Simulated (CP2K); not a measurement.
**AM1 run of Si2H4F2 (SMILES F[SiH](F)[SiH3])**

What is the vertical singlet–triplet gap of Si2H4F2 at AM1? 

The results are computed with CP2K 2026.2.

6 further runs of the same task are left out: 3 that didn't finish, 3 set aside as unsound or not needed. Runs told in other sessions of the task aren't counted.

### Step 1. Starting point

Si2H4F2 has 8 atoms, charge 0, and is taken as a singlet. As SMILES, `F[SiH](F)[SiH3]`. Geometry: relaxed at PBE0-D4/def2-TZVP.

Bond lengths: F1–Si2 1.593 Å, Si2–F3 1.593 Å, Si2–Si4 2.342 Å, Si2–H5 1.482 Å, Si4–H6 1.486 Å, Si4–H7 1.486 Å, Si4–H8 1.485 Å. Some angles: F1–Si2–F3 107.0°, F1–Si2–Si4 109.5°, F3–Si2–Si4 109.5°, F1–Si2–H5 107.3°, F3–Si2–H5 107.3°, Si4–Si2–H5 115.9°, Si2–Si4–H6 109.0°, Si2–Si4–H7 109.1°, Si2–Si4–H8 110.0°, H6–Si4–H7 109.2°.

### Step 2. The energy at AM1

Contents of run.inp:

```
&GLOBAL
 PROJECT run
 RUN_TYPE ENERGY
 PRINT_LEVEL MEDIUM
&END GLOBAL

&FORCE_EVAL
 METHOD QS
 &DFT
  CHARGE 0
  MULTIPLICITY 1
  ! Quickstep
  &QS
   METHOD AM1
   EPS_DEFAULT 1.0E-10
   &SE
    &COULOMB
     CUTOFF [angstrom] 50
     RC_RANGE [angstrom] 0
    &END COULOMB
    &EXCHANGE
     CUTOFF [angstrom] 50
     RC_RANGE [angstrom] 0
    &END EXCHANGE
   &END SE
  &END QS
  &POISSON
   PERIODIC NONE
   POISSON_SOLVER ANALYTIC
  &END POISSON
  &SCF
   SCF_GUESS ATOMIC
   EPS_SCF 1.0E-07
   MAX_SCF 80
   ADDED_MOS 4
   &DIAGONALIZATION
    ALGORITHM STANDARD
   &END DIAGONALIZATION
   &MIXING
    METHOD DIRECT_P_MIXING
    ALPHA 0.4
   &END MIXING
  &END SCF
  &PRINT
   &MOMENTS
    PERIODIC F
    REFERENCE COM
    MAX_MOMENT 1
   &END MOMENTS
   &MO ON
    ENERGIES T
    OCCUPATION_NUMBERS T
    NDIGITS 6
    &EACH
     QS_SCF 0
    &END EACH
    ADD_LAST NUMERIC
   &END MO
   &HIRSHFELD OFF
   &END HIRSHFELD
  &END PRINT
 &END DFT
 &SUBSYS
  &CELL
   ABC [angstrom] 16.1 14.7 15.4
   PERIODIC NONE
  &END CELL
  &COORD
   UNIT bohr
   F      1.8366248    -1.9774094     3.2682813
   Si     2.0065112    -0.6056572     0.5933740
   F      3.0588997    -2.6314436    -1.3700514
   Si    -2.0318335     0.7044899    -0.6555460
   H      3.9325201     1.4150269     0.8159837
   H     -3.0144911     2.5554766     1.2149049
   H     -1.8579787     1.9375362    -3.1734171
   H     -3.7562086    -1.5057338    -0.7987872
  &END COORD
  &TOPOLOGY
   &CENTER_COORDINATES
   &END CENTER_COORDINATES
  &END TOPOLOGY
 &END SUBSYS
&END FORCE_EVAL
```

Command:

```bash
$ OMP_NUM_THREADS=1 cp2k.psmp run.inp > run.out
```

Log:

```text
CP2K| version string:                                       CP2K version 2026.2
 CP2K| Input file name                                                   run.inp

 GLOBAL| Basis set file name                                           BASIS_SET
 GLOBAL| Potential file name                                           POTENTIAL
 GLOBAL| Coordinate file name                                      __STD_INPUT__
 GLOBAL| Method name                                                        CP2K
 GLOBAL| Project name                                                        run
 GLOBAL| Run type                                                         ENERGY
 GLOBAL| FFT library                                                       FFTW3
 GLOBAL| Diagonalization library                                       ScaLAPACK
 GLOBAL| Global print level                                               MEDIUM
 GLOBAL| Total number of message passing processes                             1
 GLOBAL| Number of threads for this process                                    1
 GLOBAL| CPU model name                                                  UNKNOWN

 CELL| Volume [angstrom^3]:                                          3644.718000
 CELL| Vector a [angstrom]:      16.100     0.000     0.000   |a| =    16.100000
 CELL| Vector b [angstrom]:       0.000    14.700     0.000   |b| =    14.700000
 CELL| Vector c [angstrom]:       0.000     0.000    15.400   |c| =    15.400000
 CELL| Angle (b,c), alpha [degree]:                                    90.000000
 CELL| Angle (a,c), beta  [degree]:                                    90.000000
 CELL| Angle (a,b), gamma [degree]:                                    90.000000
 CELL| Numerically orthorhombic:                                             YES
 CELL| Periodicity                                                          NONE

 GENERATE|  Preliminary Number of Bonds generated:                             0
 GENERATE|  Achieved consistency in connectivity generation.

                                   2008 - 2015

 SEMIEMPIRICAL|                             Coulomb Integral cutoff/taper values
 SEMIEMPIRICAL| Cutoff [a.u.]                                             94.486
 SEMIEMPIRICAL| Taper  [a.u.]                                             94.486
 SEMIEMPIRICAL| Range  [a.u.]                                              0.000

 SEMIEMPIRICAL|                            Exchange Integral cutoff/taper values
 SEMIEMPIRICAL| Cutoff [a.u.]                                             94.486
 SEMIEMPIRICAL| Taper  [a.u.]                                             94.486
 SEMIEMPIRICAL| Range  [a.u.]                                              0.000

 ATOMIC KIND INFORMATION

  1. Atomic kind: F                                     Number of atoms:       2

     Orbital Basis Set                                           Fluorine_STO-6G

       Number of orbital shell sets:                                           2
       Number of orbital shells:                                               2
       Number of primitive Cartesian functions:                               12
       Number of Cartesian basis functions:                                    4
       Number of spherical basis functions:                                    4
       Norm type:                                                              2

     AE Potential information for                                       Fluorine
       Gaussian exponent of the core charge distribution:               3.858025
       Electronic configuration (s p d ...):                       2   5   0   0

  2. Atomic kind: Si                                    Number of atoms:       2

     Orbital Basis Set                                            Silicon_STO-6G

       Number of orbital shell sets:                                           2
       Number of orbital shells:                                               2
       Number of primitive Cartesian functions:                               12
       Number of Cartesian basis functions:                                    4
       Number of spherical basis functions:                                    4
       Norm type:                                                              2

     AE Potential information for                                        Silicon
       Gaussian exponent of the core charge distribution:               1.623245
       Electronic configuration (s p d ...):                       2   2   0   0

  3. Atomic kind: H                                     Number of atoms:       4

     Orbital Basis Set                                           Hydrogen_STO-6G

       Number of orbital shell sets:                                           1
       Number of orbital shells:                                               1
       Number of primitive Cartesian functions:                                6
       Number of Cartesian basis functions:                                    1
       Number of spherical basis functions:                                    1
       Norm type:                                                              2

     AE Potential information for                                       Hydrogen
       Gaussian exponent of the core charge distribution:              12.500000
       Electronic configuration (s p d ...):                       1   0   0   0

 MOLECULE KIND INFORMATION

 All atoms are their own molecule, skipping detailed information

 TOTAL NUMBERS AND MAXIMUM NUMBERS

  Total number of            - Atomic kinds:                                   3
                             - Atoms:                                          8
                             - Shell sets:                                    12
                             - Shells:                                        12
                             - Primitive Cartesian functions:                 72
                             - Cartesian basis functions:                     20
                             - Spherical basis functions:                     20

  Maximum angular momentum of the orbital basis functions:                     1

 MODULE QUICKSTEP: ATOMIC COORDINATES IN ANGSTROM

   Atom Kind Element         X             Y             Z       Z(eff)     Mass
      1    1 F     9      8.975250      6.323700      9.404400   7.0000  18.9984
      2    2 Si   14      9.065150      7.049600      7.988900   4.0000  28.0855
      3    1 F     9      9.622050      5.977600      6.949900   7.0000  18.9984
      4    2 Si   14      6.928150      7.742900      7.328000   4.0000  28.0855
      5    3 H     1     10.084350      8.118900      8.106700   1.0000   1.0079
      6    3 H     1      6.408150      8.722400      8.317800   1.0000   1.0079
      7    3 H     1      7.020150      8.395400      5.995600   1.0000   1.0079
      8    3 H     1      6.015650      6.573300      7.252200   1.0000   1.0079

 SCF PARAMETERS         Density guess:                                    ATOMIC
                        --------------------------------------------------------
                        max_scf:                                              80
                        max_scf_history:                                       0
                        max_diis:                                              4
                        --------------------------------------------------------
                        eps_scf:                                        1.00E-07
                        eps_scf_history:                                0.00E+00
                        eps_diis:                                       1.00E-01
                        eps_eigval:                                     1.00E-05
                        --------------------------------------------------------
                        level_shift [a.u.]:                             0.000000
                        added MOs                                         4    0
                        --------------------------------------------------------
                        Mixing method:                           DIRECT_P_MIXING
                        --------------------------------------------------------
                        No outer SCF

 PW_GRID| Information for grid number                                          1
 PW_GRID| Cutoff [a.u.]                                                      1.0
 PW_GRID| spherical cutoff:                                                   NO
 PW_GRID|   Bounds   1             -7       7                Points:          15
 PW_GRID|   Bounds   2             -7       7                Points:          15
 PW_GRID|   Bounds   3             -7       7                Points:          15
 PW_GRID| Volume element (a.u.^3)   7.288         Volume (a.u.^3)     24595.7765
 PW_GRID| Grid span                                                    FULLSPACE

 POISSON| Solver                                                        ANALYTIC
 POISSON| Periodicity                                                       NONE

 Extrapolation method: initial_guess

 Number of electrons:                                                         26
 Number of occupied orbitals:                                                 13
 Number of molecular orbitals:                                                17

 Number of orbital functions:                                                 20
 Number of independent orbital functions:                                     20

 SCF WAVEFUNCTION OPTIMIZATION

  Step     Update method      Time    Convergence         Total energy    Change
  ------------------------------------------------------------------------------
     1 P_Mix/Diag. 0.40E+00    0.0     0.77527046       -40.0938183900 -4.01E+01
     2 P_Mix/Diag. 0.40E+00    0.0     0.46655043       -41.3634624223 -1.27E+00
     3 P_Mix/Diag. 0.40E+00    0.0     0.28052402       -42.2881278081 -9.25E-01
     4 P_Mix/Diag. 0.40E+00    0.0     0.16865458       -42.9048031973 -6.17E-01
     5 P_Mix/Diag. 0.40E+00    0.0     0.10141212       -43.2985177159 -3.94E-01
     6 P_Mix/Diag. 0.40E+00    0.0     0.06099844       -43.5439712523 -2.45E-01
     7 DIIS/Diag.  0.53E-02    0.0     0.05298166       -43.6949159690 -1.51E-01
     8 DIIS/Diag.  0.69E-03    0.0     0.00353166       -43.9282601009 -2.33E-01
     9 DIIS/Diag.  0.16E-02    0.0     0.00494636       -43.9282349947  2.51E-05
    10 DIIS/Diag.  0.18E-02    0.0     0.00337730       -43.9282521776 -1.72E-05
    11 DIIS/Diag.  0.25E-03    0.0     0.00172905       -43.9282687340 -1.66E-05
    12 DIIS/Diag.  0.13E-03    0.0     0.00140914       -43.9282698653 -1.13E-06
    13 DIIS/Diag.  0.32E-04    0.0     0.00014833       -43.9282702481 -3.83E-07
    14 DIIS/Diag.  0.40E-05    0.0     0.00001141       -43.9282702683 -2.02E-08
    15 DIIS/Diag.  0.23E-05    0.0     0.00001551       -43.9282702686 -2.93E-10
    16 DIIS/Diag.  0.74E-06    0.0     0.00000782       -43.9282702687 -9.87E-11
    17 DIIS/Diag.  0.24E-06    0.0     0.00000062       -43.9282702687 -1.05E-11
    18 DIIS/Diag.  0.16E-06    0.0     0.00000058       -43.9282702687 -4.33E-13
    19 DIIS/Diag.  0.13E-06    0.0     0.00000013       -43.9282702687 -1.99E-13
    20 DIIS/Diag.  0.11E-06    0.0     0.00000035       -43.9282702687 -4.97E-14
    21 DIIS/Diag.  0.11E-06    0.0     0.00000015       -43.9282702687 -7.11E-14
    22 DIIS/Diag.  0.84E-07    0.0     0.00000008       -43.9282702687 -4.26E-14

  *** SCF run converged in    22 steps ***

  Core-core repulsion energy [eV]:                           1446.70198636177270
  Core Hamiltonian energy [eV]:                             -1991.00728129050276
  Two-electron integral energy [eV]:                        -1302.08745901505358
  Electronic energy [eV]:                                   -2642.05101079802944

  Total energy [eV]:                                        -1195.34902443625697

  Atomic reference energy [eV]:                              1188.24654902087104
  Heat of formation [kcal/mol]:                              -163.78698701820767

 MO| EIGENVALUES AND OCCUPATION NUMBERS
 MO|
 MO|  Index      Eigenvalue [a.u.]        Eigenvalue [eV]             Occupation
 MO|      1              -1.789359             -48.690936               2.000000
 MO|      2              -1.787041             -48.627862               2.000000
 MO|      3              -0.677784             -18.443449               2.000000
 MO|      4              -0.627827             -17.084049               2.000000
 MO|      5              -0.599705             -16.318794               2.000000
 MO|      6              -0.590096             -16.057326               2.000000
 MO|      7              -0.552570             -15.036188               2.000000
 MO|      8              -0.544734             -14.822960               2.000000
 MO|      9              -0.536677             -14.603734               2.000000
 MO|     10              -0.470251             -12.796170               2.000000
 MO|     11              -0.459246             -12.496731               2.000000
 MO|     12              -0.450918             -12.270098               2.000000
 MO|     13              -0.384460             -10.461700               2.000000
 MO|     14              -0.050906              -1.385220               0.000000
 MO|     15               0.033186               0.903026               0.000000
 MO|     16               0.044334               1.206391               0.000000
 MO|     17               0.047807               1.300901               0.000000
 MO| Sum:                                                              26.000000
 MO| E(Fermi):           -0.384460 a.u.        -10.461700 eV
 MO| Band gap:            0.333555 a.u.          9.076480 eV

 POPULATION ANALYSIS

  # Atom   Element   Kind        Atomic population                    Net charge
       1      F         1                 7.452138                     -0.452138
       3      F         1                 7.452143                     -0.452143
       2      Si        2                 2.531940                      1.468060
       4      Si        2                 4.072340                     -0.072340
       5      H         3                 1.273105                     -0.273105
       6      H         3                 1.075228                     -0.075228
       7      H         3                 1.075225                     -0.075225
       8      H         3                 1.067880                     -0.067880
 # Total charge                          26.000000                      0.000000

 SE_DIPOLE| Dipole type                                             non-periodic
 SE_DIPOLE| Moment [a.u.]          -0.12387257      -0.43910205       0.02917531
 SE_DIPOLE| Moment [Debye]         -0.31485264      -1.11608598       0.07415623
 SE_DIPOLE| Derivative [a.u.]       0.00000000       0.00000000       0.00000000

 ENERGY| Total FORCE_EVAL ( QS ) energy [hartree]            -43.928270268704111

 MEMORY| Estimated peak process memory [MiB]                                 138

 -------------------------------------------------------------------------------
 ----                             MULTIGRID INFO                            ----
 -------------------------------------------------------------------------------
 total grid count     :           930              cutoff [a.u.]            1.00

 -------------------------------------------------------------------------------
 -                                                                             -
 -                                T I M I N G                                  -
 -                                                                             -
 -------------------------------------------------------------------------------
 SUBROUTINE                       CALLS  ASD         SELF TIME        TOTAL TIME
                                MAXIMUM       AVERAGE  MAXIMUM  AVERAGE  MAXIMUM
 CP2K                                 1  1.0    0.002    0.002    0.029    0.029
 qs_energies                          1  2.0    0.000    0.000    0.024    0.024
 scf_env_do_scf                       1  3.0    0.000    0.000    0.023    0.023
 scf_env_do_scf_inner_loop           22  4.0    0.001    0.001    0.023    0.023
 qs_scf_new_mos                      22  5.0    0.000    0.000    0.016    0.016
 calculate_dm_sparse                 22  6.0    0.000    0.000    0.010    0.010
 cp_dbcsr_plus_fm_fm_t               22  7.0    0.000    0.000    0.010    0.010
 dbcsr_multiply_generic              22  8.0    0.001    0.001    0.007    0.007
 qs_ks_update_qs_env                 22  5.0    0.000    0.000    0.005    0.005
 rebuild_ks_matrix                   22  6.0    0.000    0.000    0.004    0.004
 build_se_fock_matrix                22  7.0    0.000    0.000    0.004    0.004
 make_m2s                            44  9.0    0.000    0.000    0.004    0.004
 build_fock_matrix_coulomb           22  8.0    0.001    0.001    0.003    0.003
 qs_init_subsys                       1  2.0    0.000    0.000    0.003    0.003
 dbcsr_finalize                     387 10.2    0.001    0.001    0.002    0.002
 -------------------------------------------------------------------------------

 -------------------------------------------------------------------------------
```

Run time: 0.22 s. Hardware: 1 thread of Arm Neoverse V2, shared host.

[end of part 1 of 2]
